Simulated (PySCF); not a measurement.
# HF/pc-0 run of BP2H5O (SMILES OB(P)P)

What is the vertical ionisation energy of BP2H5O at HF/pc-0? The job is set up through a Python script.

Program for the calculation: PySCF 2.14.0.

**1. The molecule**

BP2H5O: 9 atoms, total charge 0, spin state singlet. As SMILES, `OB(P)P`. The shape is that of a GFN2-xTB optimisation. This is one conformer, not always the lowest.

Bond lengths: O1–B2 1.329 Å, B2–P3 1.915 Å, B2–P4 1.929 Å, O1–H5 0.960 Å, P3–H6 1.379 Å, P3–H7 1.382 Å, P4–H8 1.384 Å, P4–H9 1.380 Å. Angles: O1–B2–P3 114.8°, O1–B2–P4 122.3°, P3–B2–P4 122.2°, B2–O1–H5 120.6°, B2–P3–H6 96.2°, B2–P3–H7 97.7°, B2–P4–H8 96.2°, B2–P4–H9 97.8°, H6–P3–H7 94.2°, H8–P4–H9 93.6°.

**2. A single-point energy at HF/pc-0**

File run.py:

```python
from pyscf import gto

system = gto.M(
    atom='''
O     -1.019073     2.149658    -2.077848
B     -0.224896     0.151046    -0.779342
P      3.304488    -0.573097    -1.117130
P     -2.530343    -2.141438     0.867139
H     -2.787913     2.536995    -2.188851
H      4.089802     1.907905    -1.257953
H      3.860068    -0.804626     1.424570
H     -3.736007    -0.333272     2.322625
H     -0.956107    -2.893171     2.806754
''',
    charge=0,
    basis='pc-0',
    max_memory=1860,
    spin=0,
    verbose=3,
    unit='bohr',
)

hf = system.RHF()
hf.conv_tol = 1e-10
hf.kernel()
if not hf.converged:
    hf = hf.newton().run(hf.mo_coeff, hf.mo_occ)

etot = hf.e_tot
print(f'total energy: {etot:.8f} hartree')
```

On the command line:

```sh
$ OMP_NUM_THREADS=1 python run.py
```

Output:

```text
converged SCF energy = -783.269676097191
total energy: -783.26967610 hartree
```

It took 0.93 s on 1 thread of Arm Neoverse V1, shared host; peak memory 0.12 GiB.

**3. The doublet cation at the same level**

File calc.py:

```python
from pyscf import gto

system = gto.M(
    atom='''
O     -1.019073     2.149658    -2.077848
B     -0.224896     0.151046    -0.779342
P      3.304488    -0.573097    -1.117130
P     -2.530343    -2.141438     0.867139
H     -2.787913     2.536995    -2.188851
H      4.089802     1.907905    -1.257953
H      3.860068    -0.804626     1.424570
H     -3.736007    -0.333272     2.322625
H     -0.956107    -2.893171     2.806754
''',
    verbose=4,
    basis='pc-0',
    spin=1,
    unit='bohr',
    charge=1,
    max_memory=1860,
)

mf = system.UHF()
mf.conv_tol = 1e-10
mf.kernel()
if not mf.converged:
    mf = mf.newton().run(mf.mo_coeff, mf.mo_occ)

energy = mf.e_tot
print('E(%s) = %.9f' % ('HF', energy))
```

On the command line:

```sh
$ OMP_NUM_THREADS=1 python calc.py
```

Output:

```text
PySCF version 2.14.0

[INPUT] num. atoms = 9
[INPUT] num. electrons = 47
[INPUT] charge = 1
[INPUT] spin (= nelec alpha-beta = 2S) = 1
[INPUT] symmetry False subgroup None
[INPUT] Mole.unit = bohr
[INPUT] Symbol           X                Y                Z      unit          X                Y                Z       unit  Magmom
[INPUT]  1 O     -0.539270207864   1.137550024872  -1.099549809356 AA   -1.019073000000   2.149658000000  -2.077848000000 Bohr   0.0
[INPUT]  2 B     -0.119009838027   0.079930101001  -0.412410025913 AA   -0.224896000000   0.151046000000  -0.779342000000 Bohr   0.0
[INPUT]  3 P      1.748659743359  -0.303269872047  -0.591159737635 AA    3.304488000000  -0.573097000000  -1.117130000000 Bohr   0.0
[INPUT]  4 P     -1.338999851411  -1.133200188198   0.458870197500 AA   -2.530343000000  -2.141438000000   0.867139000000 Bohr   0.0
[INPUT]  5 H     -1.475300025628   1.342519938218  -1.158290067299 AA   -2.787913000000   2.536995000000  -2.188851000000 Bohr   0.0
[INPUT]  6 H      2.164230015575   1.009619846600  -0.665680060008 AA    4.089802000000   1.907905000000  -1.257953000000 Bohr   0.0
[INPUT]  7 H      2.042660018202  -0.425789742514   0.753849979360 AA    3.860068000000  -0.804626000000   1.424570000000 Bohr   0.0
[INPUT]  8 H     -1.977009764238  -0.176359947438   1.229080219513 AA   -3.736007000000  -0.333272000000   2.322625000000 Bohr   0.0
[INPUT]  9 H     -0.505950035601  -1.531000160495   1.485270253459 AA   -0.956107000000  -2.893171000000   2.806754000000 Bohr   0.0

nuclear repulsion = 191.031643949665
number of shells = 13
number of NR pGTOs = 95
number of NR cGTOs = 54
basis = pc-0
ecp = {}

[... 98 lines left out ...]
SCF not converged.
SCF energy = -782.946594922479 after 50 cycles  <S^2> = 0.82884551  2S+1 = 2.0773498
[... 1 line left out ...]
******** <class 'pyscf.soscf.newton_ah.SecondOrderUHF'> ********
method = SecondOrderUHF
initial guess = minao
damping factor = 0
level_shift factor = 0
DIIS = <class 'pyscf.scf.diis.CDIIS'>
diis_start_cycle = 1
diis_space = 8
diis_damp = 0
SCF conv_tol = 1e-10
SCF conv_tol_grad = None
SCF max_cycles = 50
direct_scf = True
direct_scf_tol = 1e-13
number electrons alpha = 24  beta = 23
******** <class 'pyscf.scf.uhf.UHF'> Newton solver flags ********
SCF tol = 1e-10
conv_tol_grad = None
max. SCF cycles = 50
direct_scf = True
direct_scf_tol = 1e-13
max_cycle_inner = 12
max_stepsize = 0.05
ah_start_tol = 1e+09
ah_level_shift = 0
ah_conv_tol = 1e-12
ah_lindep = 1e-14
ah_start_cycle = 1
ah_max_cycle = 40
ah_grad_trust_region = 2.5
kf_interval = 4
kf_trust_region = 5
canonicalization = True
Set conv_tol_grad to 1e-05
[... the frontier-level lines of each cycle are left out ...]
Initial guess E= -782.946594922479  |g|= 0.00511817
macro= 0  E= -782.947455403996  delta_E= -0.000860482  |g|= 0.00951427  3 KF 18 JK
macro= 1  E= -782.950247528011  delta_E= -0.00279212  |g|= 0.000822427  4 KF 13 JK
macro= 2  E= -782.950248059656  delta_E= -5.31645e-07  |g|= 5.17042e-05  2 KF 11 JK
macro= 3  E= -782.950248059655  delta_E= 2.27374e-13  |g|= 2.23167e-06  1 KF 2 JK
Canonicalize SCF orbitals
macro X = 4  E=-782.950248059655  |g|= 2.23167e-06  total 11 KF 49 JK
converged SCF energy = -782.950248059655  <S^2> = 0.77393197  2S+1 = 2.0237905
E(HF) = -782.950248060
```

Wall time 2.1 s (1 thread of Arm Neoverse V1, shared host); peak memory 0.12 GiB.

**4. Outcome**

At HF/pc-0:

| quantity | value |
| --- | --- |
| singlet BP2H5O: total energy | -783.26968 Eh |
| singlet BP2H5O: dipole moment | 2.89 D |
| singlet BP2H5O: HOMO energy | -9.54 eV |
| singlet BP2H5O: LUMO energy | 3.08 eV |
| singlet BP2H5O: HOMO–LUMO gap | 12.62 eV |
| doublet cation: total energy | -782.95025 Eh |
| doublet cation: HOMO energy (highest over α and β) | -14.82 eV |
| doublet cation: LUMO energy (lowest over α and β) | -7.73 eV |
| doublet cation: ⟨S²⟩ | 0.774 |
| vertical ionisation energy (to the doublet cation) | 8.692 eV |

**Reading.** The vertical ionisation energy comes to 8.69 eV (200 kcal/mol). The negative HOMO energy of the first species, 9.54 eV, lies 0.85 eV above that difference. Mulliken charges (singlet BP2H5O) run from -0.57 on O1 to +0.40 on H5. Mulliken charges (doublet cation) run from -0.55 on O1 to +0.45 on H5.
